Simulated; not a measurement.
# PtAs (zincblende): from the first guess to the electronic structure

What volume does PtAs (zincblende) take, and is it a metal or an insulator at this level? The pressure is brought towards zero step by step, and the electronic structure follows. This structure was made by substitution into a known type, so it needn't be the compound's stable form.

Method: DFT PBE, scalar-relativistic, plane waves, PAW.

3 further runs of the same task are left out: 2 that didn't finish, 1 set aside as unsound or not needed. Runs told in other sessions of the task aren't counted.

## Step 1: Starting point

It takes space group F-43m (No. 216, cubic). The conventional cell has a = 5.057 Å, b = 5.057 Å, c = 5.057 Å, α = 90.00°, β = 90.00°, γ = 90.00°. Pt (site symmetry -43m) is surrounded by 4 As at 2.19 Å. As (site symmetry -43m) is surrounded by 4 Pt at 2.19 Å.

Coordinates:

```xyz
2
Lattice="0.0000 2.5287 2.5287 2.5287 0.0000 2.5287 2.5287 2.5287 0.0000" Properties=species:S:1:pos:R:3 pbc="T T T"
Pt    0.0000    0.0000    0.0000
As    1.2644    1.2644    1.2644
```

## Step 2: At the starting volume

Contents of input.yaml:

```yaml
crystal:
  lattice:
    - [0.0, 2.5287351184, 2.5287351184]
    - [2.5287351184, 0.0, 2.5287351184]
    - [2.5287351184, 2.5287351184, 0.0]
  atoms:
    - { symbol: Pt, position: [0.0, 0.0, 0.0] }
    - { symbol: As, position: [0.25, 0.25, 0.25] }
basis:
  ecutwfc: 420
  ecutrho_ratio: 4
kpoints:
  mp_grid: { grid: [12, 12, 12] }
hamiltonian:
  xc: pbe
scf:
  occupations: { method: gaussian, width: 0.05 }
output:
  forces: true
  stress: true
  eigenvalues: true
```

Launch:

```
$ dft run input.yaml --threads 2 --pin off --max-ram 2662MiB --backend cpu --events-out ev --progress --plain --runs-dir out
```

Standard output (excerpt; [...] marks lines left out):

```text
Warning: RAYON_NUM_THREADS=2 ignored (pool sized by the plan → 2); use --threads N
[...]
Pseudopotentials: kind: paw
Pseudopotential: Pt, paw, valence charge 18, recommended cutoff 420 eV (normal), Pt.paw
Pseudopotential: As, paw, valence charge 15, recommended cutoff 420 eV (normal), As.paw
Functional definition: PBE
[...]
Crystal: 2 atoms, lattice volume = 32.340 Å³
Basis set: ecut = 420 eV, 609 PW (Γ), exchange–correlation on 48×48×48 points (8 copies of the dense FFT grid, shifted against one another)
Bands: 21, of which v1, the nominal top of the filled ones, is band 17 counted from 1 (16 counted from 0)
Symmetry: 24 space group operations
Space group: F-43m (ITA 216), of the structure as read, at distance tolerance 3.2e-5 Å
k-points: 72 of 1728 (time reversal used)
[...]
SCF iter   1: F=—  HF=-17377.321322 eV  |F-HF|=—  |Δ(HF+E_count)|=         —  Δρ=6.74e-3  dr2=1.27e-2  ethr=1.77e-3  ⟨swp⟩=5.8  Hψ=6948  notcnv=0
[...]
SCF iter   6: F=-17377.317845 eV  HF=-17377.317845 eV  |F-HF|=3.98e-9  |Δ(HF+E_count)|=   1.71e-7  Δρ=3.22e-6  dr2=1.49e-9  ethr=2.72e-10  ⟨swp⟩=4.6  Hψ=5726  notcnv=0
[...]
SCF converged after 6 iterations
Free energy (F): -17377.317845 eV
[...]
E sigma→0 (E₀):  -17377.317185 eV
Entropy (-TS):   -0.001321 eV (-0.661 meV/atom)
Fermi energy:    19.023282 eV
[...]
--- Forces (eV/Å), atoms counted from 1 ---
  atom   1  Pt    -0.00000000     0.00000000    -0.00000000
  atom   2  As    -0.00000000     0.00000000    -0.00000000
[...]
--- Stress (GPa, compression-positive) ---
       75.980114       0.000000       0.000000
       -0.000000      75.980114      -0.000000
        0.000000      -0.000000      75.980114
  P = ⅓ Tr σ = 75.9801 GPa (759.801 kbar)
--- Band table (eV; the first three rows and the last of 72) ---
  k-point 0: bands = ["-80.9029", "-35.2659", "-35.2659", "-35.2659", "-17.7281", "-17.7281", "-17.7281", "-17.7098", "-17.7098", "3.5374", "11.4087", "11.4087", "11.4087", "14.1901", "14.1901", "22.5408", "24.4795", "24.4795", "24.4795", "26.8959", "26.8959"]
[...]
```

It took 2 s on 2 threads of Arm Neoverse V2, shared host; peak memory 0.34 GiB.

This gives: volume 16.170 Å³/atom, pressure 75.98 GPa, no gap.

## Step 3: Volume 18.110 Å³/atom

Edit input.yaml of step 2 so:

```diff
@@ -2,5 +2,5 @@
   lattice:
-    - [0.0, 2.5287351184, 2.5287351184]
-    - [2.5287351184, 0.0, 2.5287351184]
-    - [2.5287351184, 2.5287351184, 0.0]
+    - [0.0, 2.6260884375, 2.6260884375]
+    - [2.6260884375, 0.0, 2.6260884375]
+    - [2.6260884375, 2.6260884375, 0.0]
   atoms:
```

Launch:

```
$ dft run input.yaml --threads 2 --pin off --max-ram 2662MiB --backend cpu --events-out ev --progress --plain --runs-dir out
```

Standard output (excerpt; [...] marks lines left out):

```text
Warning: RAYON_NUM_THREADS=2 ignored (pool sized by the plan → 2); use --threads N
[...]
[... 4 set-up lines as earlier in the session ...]
[...]
Crystal: 2 atoms, lattice volume = 36.221 Å³
Basis set: ecut = 420 eV, 725 PW (Γ), exchange–correlation on 50×50×50 points (8 copies of the dense FFT grid, shifted against one another)
Bands: 21, of which v1, the nominal top of the filled ones, is band 17 counted from 1 (16 counted from 0)
[... 1 set-up line as earlier in the session ...]
Space group: F-43m (ITA 216), of the structure as read, at distance tolerance 3.3e-5 Å
k-points: 72 of 1728 (time reversal used)
[...]
SCF iter   1: F=—  HF=-17378.647158 eV  |F-HF|=—  |Δ(HF+E_count)|=         —  Δρ=5.56e-3  dr2=1.22e-2  ethr=1.77e-3  ⟨swp⟩=5.8  Hψ=6838  notcnv=0
[...]
SCF iter   6: F=-17378.644934 eV  HF=-17378.644934 eV  |F-HF|=1.49e-8  |Δ(HF+E_count)|=   7.81e-7  Δρ=9.13e-6  dr2=2.35e-8  ethr=3.03e-10  ⟨swp⟩=7.0  Hψ=6751  notcnv=0
[...]
SCF converged after 6 iterations
Free energy (F): -17378.644934 eV
[...]
E sigma→0 (E₀):  -17378.643722 eV
Entropy (-TS):   -0.002425 eV (-1.212 meV/atom)
Fermi energy:    16.320988 eV
[...]
--- Forces (eV/Å), atoms counted from 1 ---
  atom   1  Pt    -0.00000000     0.00000000     0.00000000
  atom   2  As    -0.00000000     0.00000000     0.00000000
[...]
--- Stress (GPa, compression-positive) ---
       37.154176      -0.000000       0.000000
        0.000000      37.154176      -0.000000
        0.000000      -0.000000      37.154176
  P = ⅓ Tr σ = 37.1542 GPa (371.542 kbar)
--- Band table (eV; the first three rows and the last of 72) ---
  k-point 0: bands = ["-83.1239", "-37.4317", "-37.4317", "-37.4317", "-20.1559", "-20.1559", "-20.1559", "-20.1392", "-20.1392", "1.9078", "9.6325", "9.6325", "9.6325", "12.1362", "12.1362", "19.4606", "21.2179", "21.2179", "21.2179", "23.7693", "23.7693"]
[...]
```

Wall time 2.7 s (2 threads of Arm Neoverse V2, shared host); peak memory 0.35 GiB.

This gives: volume 18.110 Å³/atom, pressure 37.15 GPa, no gap.

## Step 4: Volume 20.284 Å³/atom

Edit input.yaml of step 3 so:

```diff
@@ -2,5 +2,5 @@
   lattice:
-    - [0.0, 2.6260884375, 2.6260884375]
-    - [2.6260884375, 0.0, 2.6260884375]
-    - [2.6260884375, 2.6260884375, 0.0]
+    - [0.0, 2.7271897445, 2.7271897445]
+    - [2.7271897445, 0.0, 2.7271897445]
+    - [2.7271897445, 2.7271897445, 0.0]
   atoms:
```

Launch:

```
$ dft run input.yaml --threads 2 --pin off --max-ram 2662MiB --backend cpu --events-out ev --progress --plain --runs-dir out
```

Standard output (excerpt; [...] marks lines left out):

```text
Warning: RAYON_NUM_THREADS=2 ignored (pool sized by the plan → 2); use --threads N
[...]
[... 4 set-up lines as earlier in the session ...]
[...]
Crystal: 2 atoms, lattice volume = 40.567 Å³
Basis set: ecut = 420 eV, 821 PW (Γ), exchange–correlation on 54×54×54 points (8 copies of the dense FFT grid, shifted against one another)
Bands: 21, of which v1, the nominal top of the filled ones, is band 17 counted from 1 (16 counted from 0)
[... 1 set-up line as earlier in the session ...]
Space group: F-43m (ITA 216), of the structure as read, at distance tolerance 3.4e-5 Å
k-points: 72 of 1728 (time reversal used)
[...]
SCF iter   1: F=—  HF=-17379.287891 eV  |F-HF|=—  |Δ(HF+E_count)|=         —  Δρ=4.43e-3  dr2=9.59e-3  ethr=1.77e-3  ⟨swp⟩=5.9  Hψ=6755  notcnv=0
[...]
SCF iter   6: F=-17379.286967 eV  HF=-17379.286967 eV  |F-HF|=1.38e-10  |Δ(HF+E_count)|=   1.19e-7  Δρ=5.58e-6  dr2=7.96e-9  ethr=2.75e-10  ⟨swp⟩=6.0  Hψ=6220  notcnv=0
[...]
SCF converged after 6 iterations
Free energy (F): -17379.286967 eV
[...]
E sigma→0 (E₀):  -17379.286063 eV
Entropy (-TS):   -0.001808 eV (-0.904 meV/atom)
Fermi energy:    13.902010 eV
[...]
--- Forces (eV/Å), atoms counted from 1 ---
  atom   1  Pt    -0.00000000     0.00000000    -0.00000000
  atom   2  As    -0.00000000     0.00000000     0.00000000
[...]
--- Stress (GPa, compression-positive) ---
       12.605935      -0.000000       0.000000
       -0.000000      12.605935      -0.000000
        0.000000      -0.000000      12.605935
  P = ⅓ Tr σ = 12.6059 GPa (126.059 kbar)
--- Band table (eV; the first three rows and the last of 72) ---
  k-point 0: bands = ["-85.1029", "-39.3715", "-39.3715", "-39.3715", "-22.3659", "-22.3659", "-22.3659", "-22.3526", "-22.3526", "0.4462", "8.0502", "8.0502", "8.0502", "10.2947", "10.2947", "16.6109", "18.2129", "18.2129", "18.2129", "21.0645", "21.0645"]
[...]
```

Run time: 2.8 s. Hardware: 2 threads of Arm Neoverse V2, shared host; peak memory 0.36 GiB.

In short: volume 20.284 Å³/atom, pressure 12.61 GPa, no gap.

## Step 5: Volume 22.258 Å³/atom

Edit input.yaml of step 4 so:

```diff
@@ -2,5 +2,5 @@
   lattice:
-    - [0.0, 2.7271897445, 2.7271897445]
-    - [2.7271897445, 0.0, 2.7271897445]
-    - [2.7271897445, 2.7271897445, 0.0]
+    - [0.0, 2.8129469837, 2.8129469837]
+    - [2.8129469837, 0.0, 2.8129469837]
+    - [2.8129469837, 2.8129469837, 0.0]
   atoms:
```

Launch:

```
$ dft run input.yaml --threads 2 --pin off --max-ram 2662MiB --backend cpu --events-out ev --progress --plain --runs-dir out
```

Standard output (excerpt; [...] marks lines left out):

```text
Warning: RAYON_NUM_THREADS=2 ignored (pool sized by the plan → 2); use --threads N
[...]
[... 4 set-up lines as earlier in the session ...]
[...]
Crystal: 2 atoms, lattice volume = 44.516 Å³
Basis set: ecut = 420 eV, 893 PW (Γ), exchange–correlation on 54×54×54 points (8 copies of the dense FFT grid, shifted against one another)
Bands: 21, of which v1, the nominal top of the filled ones, is band 17 counted from 1 (16 counted from 0)
[... 1 set-up line as earlier in the session ...]
Space group: F-43m (ITA 216), of the structure as read, at distance tolerance 3.5e-5 Å
k-points: 72 of 1728 (time reversal used)
[...]
SCF iter   1: F=—  HF=-17379.427759 eV  |F-HF|=—  |Δ(HF+E_count)|=         —  Δρ=3.48e-3  dr2=7.18e-3  ethr=1.77e-3  ⟨swp⟩=5.9  Hψ=6673  notcnv=0
[...]
SCF iter   6: F=-17379.427718 eV  HF=-17379.427718 eV  |F-HF|=2.64e-9  |Δ(HF+E_count)|=   4.26e-8  Δρ=4.15e-6  dr2=5.08e-9  ethr=1.99e-10  ⟨swp⟩=5.8  Hψ=5752  notcnv=0
[...]
SCF converged after 6 iterations
Free energy (F): -17379.427718 eV
[...]
E sigma→0 (E₀):  -17379.426949 eV
Entropy (-TS):   -0.001538 eV (-0.769 meV/atom)
Fermi energy:    12.124436 eV
[...]
--- Forces (eV/Å), atoms counted from 1 ---
  atom   1  Pt    -0.00000000     0.00000000    -0.00000000
  atom   2  As    -0.00000000     0.00000000    -0.00000000
[...]
--- Stress (GPa, compression-positive) ---
       -0.047604       0.000000       0.000000
        0.000000      -0.047604      -0.000000
        0.000000      -0.000000      -0.047604
  P = ⅓ Tr σ = -0.0476 GPa (-0.476 kbar)
--- Band table (eV; the first three rows and the last of 72) ---
  k-point 0: bands = ["-86.5552", "-40.8019", "-40.8019", "-40.8019", "-24.0247", "-24.0247", "-24.0247", "-24.0144", "-24.0144", "-0.6451", "6.8843", "6.8843", "6.8843", "8.9321", "8.9321", "14.4457", "15.9652", "15.9652", "15.9652", "19.0952", "19.0952"]
[...]
```

Wall time 2.9 s (2 threads of Arm Neoverse V2, shared host); peak memory 0.37 GiB.

Read off: volume 22.258 Å³/atom, pressure -0.05 GPa, a metal on this mesh.

## Step 6: The volume search in one table

```
step  level      mesh  relaxed  volume (Å³/atom)  pressure (GPa)
   2    PBE  12×12×12  nothing            16.170           75.98
   3    PBE  12×12×12  nothing            18.110           37.15
   4    PBE  12×12×12  nothing            20.284           12.61
   5    PBE  12×12×12  nothing            22.258           -0.05
```

The cell before and after:

| cell as typed | before | after | change |
| --- | --- | --- | --- |
| a (Å) | 3.576 | 3.978 | +11.2 % |
| b (Å) | 3.576 | 3.978 | +11.2 % |
| c (Å) | 3.576 | 3.978 | +11.2 % |
| volume (Å³/atom) | 16.170 | 22.258 | +37.6 % |
| shortest distance (Å) | 2.190 | 2.436 | +11.2 % |
| space group | F-43m | F-43m | same |

(Part 1 of 2 ends here.)
